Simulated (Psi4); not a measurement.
# TPSS/6-31G(d) (spherical functions, sweep point 8) run of GeO (SMILES [O]=[Ge])

Aim: the vertical ionisation energy of GeO at TPSS/6-31G* (spherical functions, sweep point 8), from 2 runs. 

Program for the calculation: Psi4 1.11.

2 further runs of the same task are left out: 2 for a known fault of the program.

**1. The system as given**

GeO has 2 atoms, charge 0, and is taken as a singlet. As SMILES, `[O]=[Ge]`. The shape comes from GFN2-xTB, which is rough for such elements, and wasn't checked as a minimum.

Bond lengths: O1–Ge2 1.576 Å.

**2. A single-point energy at TPSS/6-31G(d) (spherical functions, sweep point 8)**

The input, job.py:

```python
import psi4

psi4.set_memory('1600 MB')
psi4.set_num_threads(1)
psi4.core.set_output_file('psi4.out', False)

mol = psi4.geometry("""
0 1
O      0.000000     0.000000     0.000000
Ge     0.000000     0.000000     1.576490
symmetry c1
""")

psi4.set_options({
    'basis': '6-31G*',
    'puream': True,
    'scf_type': 'pk',
    'dft_radial_points': 99,
    'dft_spherical_points': 590,
})

e_tot, wfn = psi4.energy('tpss', return_wfn=True)
print(f'total energy {e_tot:.8f} hartree = {e_tot * 27.211386:.5f} eV')
```

The run is started by

```
$ python job.py
```

psi4.out:

```text
[...]
  Running in c1 symmetry.
[...]
  Nuclear repulsion =   85.931002373323025
[...]
  Multiplicity = 1
[...]
  Nalpha       = 20
  Nbeta        = 20
[...]
    Number of basis functions: 46
[...]
   @RKS iter   1: -2150.62303651594038   -2.03028e+00   5.91045e-02 DIIS/ADIIS
[...]
   @RKS iter  10: -2151.91904082273095   -2.32831e-08   1.87454e-07 DIIS
[...]
    Orbital Energies [Eh]
    ---------------------
    Doubly Occupied:
       1A   -397.724996     2A    -49.337875     3A    -43.879503
       4A    -43.879503     5A    -43.875485     6A    -18.900394
       7A     -6.071762     8A     -4.261059     9A     -4.261059
      10A     -4.252355    11A     -1.128834    12A     -1.117124
      13A     -1.117124    14A     -1.111538    15A     -1.111538
      16A     -0.860254    17A     -0.417744    18A     -0.287213
      19A     -0.287213    20A     -0.266118
[...]
  @RKS Final Energy: -2151.91904082273095
   => Energetics <=
    Nuclear Repulsion Energy =             85.9310023733230253
    One-Electron Energy =               -3168.0570434995670439
    Two-Electron Energy =                1017.7410399642271841
    DFT Exchange-Correlation Energy =     -87.5340396607141145
    Empirical Dispersion Energy =           0.0000000000000000
    VV10 Nonlocal Energy =                  0.0000000000000000
    Total Energy =                      -2151.9190408227309490
[...]
 Multipole Moments:
 ------------------------------------------------------------------------------------
     Multipole            Electronic (a.u.)      Nuclear  (a.u.)        Total (a.u.)
 ------------------------------------------------------------------------------------
 L = 1.  Multiply by 2.5417464519 to convert [e a0] to [Debye]
 Dipole X            :         -0.0000000            0.0000000           -0.0000000
 Dipole Y            :         -0.0000000            0.0000000           -0.0000000
 Dipole Z            :          3.6049785           -2.6350897            0.9698888
 Magnitude           :                                                    0.9698888
[...]
```

Standard output:

```text
total energy -2151.91904082 hartree = -58556.69966 eV
```

Run time: 8.1 s. Hardware: 1 thread of Intel Xeon Platinum 8375C at 2.90GHz (Ice Lake), shared host; peak memory 0.54 GiB.

**3. The doublet cation, same level**

The input, geo.py:

```python
import psi4

psi4.set_memory('1600 MB')
psi4.set_num_threads(1)
psi4.core.set_output_file('run.log', False)

geom = psi4.geometry("""
1 2
O      0.000000     0.000000     0.000000
Ge     0.000000     0.000000     1.576490
units angstrom
symmetry c1
""")

psi4.set_options({
    'basis': '6-31G*',
    'reference': 'uks',
    'puream': True,
    'scf_type': 'pk',
    'dft_radial_points': 99,
    'dft_spherical_points': 590,
    'maxiter': 150,
})

e_tot = psi4.energy('tpss')
print('E =', round(e_tot, 9))
```

The run is started by

```
$ python geo.py
```

run.log:

```text
[...]
  Running in c1 symmetry.
[...]
  Nuclear repulsion =   85.931002373323025
[...]
  Multiplicity = 2
[...]
  Nalpha       = 20
  Nbeta        = 19
[...]
    Number of basis functions: 46
[...]
   @UKS iter   1: -2150.27435626400211   -1.68160e+00   5.85593e-02 DIIS/ADIIS
[...]
   @UKS iter  10: -2151.51360940059203   -3.86253e-08   5.28937e-07 DIIS
[...]
   @S^2 Observed:                7.553350199E-01
[...]
    Orbital Energies [Eh]
    ---------------------
    Alpha Occupied:
       1A   -398.092087     2A    -49.700294     3A    -44.241770
       4A    -44.241770     5A    -44.240197     6A    -19.256387
       7A     -6.433396     8A     -4.620337     9A     -4.620337
      10A     -4.618696    11A     -1.494231    12A     -1.473917
      13A     -1.473917    14A     -1.473834    15A     -1.473834
      16A     -1.206303    17A     -0.761065    18A     -0.618512
      19A     -0.603385    20A     -0.603383
    Alpha Virtual:
      21A     -0.387300    22A     -0.387299    23A     -0.235433
      24A     -0.115620    25A     -0.046413    26A     -0.046412
[...]
  @UKS Final Energy: -2151.51360940059203
   => Energetics <=
    Nuclear Repulsion Energy =             85.9310023733230253
    One-Electron Energy =               -3154.0167877861686065
    Two-Electron Energy =                1003.7934094028710206
    DFT Exchange-Correlation Energy =     -87.2212333906174280
    Empirical Dispersion Energy =           0.0000000000000000
    VV10 Nonlocal Energy =                  0.0000000000000000
    Total Energy =                      -2151.5136094005920313
[...]
 Multipole Moments:
 ------------------------------------------------------------------------------------
     Multipole            Electronic (a.u.)      Nuclear  (a.u.)        Total (a.u.)
 ------------------------------------------------------------------------------------
 L = 1.  Multiply by 2.5417464519 to convert [e a0] to [Debye]
 Dipole X            :         -0.0000003            0.0000000           -0.0000003
 Dipole Y            :         -0.0000000            0.0000000           -0.0000000
 Dipole Z            :          3.6884753           -2.6350897            1.0533856
 Magnitude           :                                                    1.0533856
[...]
```

The script printed:

```text
E = -2151.513609401
```

Wall time 12 s (1 thread of Intel Xeon Platinum 8375C at 2.90GHz (Ice Lake), shared host); peak memory 0.54 GiB.

**4. Summary of results**

At TPSS/6-31G* (spherical functions, sweep point 8):

```
                                          quantity           value
                         singlet GeO: total energy  -2151.91904 Eh
                        singlet GeO: dipole moment          2.47 D
                          singlet GeO: HOMO energy        -7.24 eV
                          singlet GeO: LUMO energy        -2.53 eV
                        singlet GeO: HOMO–LUMO gap         4.71 eV
                      doublet cation: total energy  -2151.51361 Eh
doublet cation: HOMO energy (highest over α and β)       -16.10 eV
 doublet cation: LUMO energy (lowest over α and β)       -14.82 eV
                              doublet cation: ⟨S²⟩           0.755
vertical ionisation energy (to the doublet cation)       11.032 eV
```

Removing an electron at fixed nuclei costs 11.03 eV (254 kcal/mol). −ε(HOMO) before ionisation, 7.24 eV, is 3.79 eV below this ionisation energy.
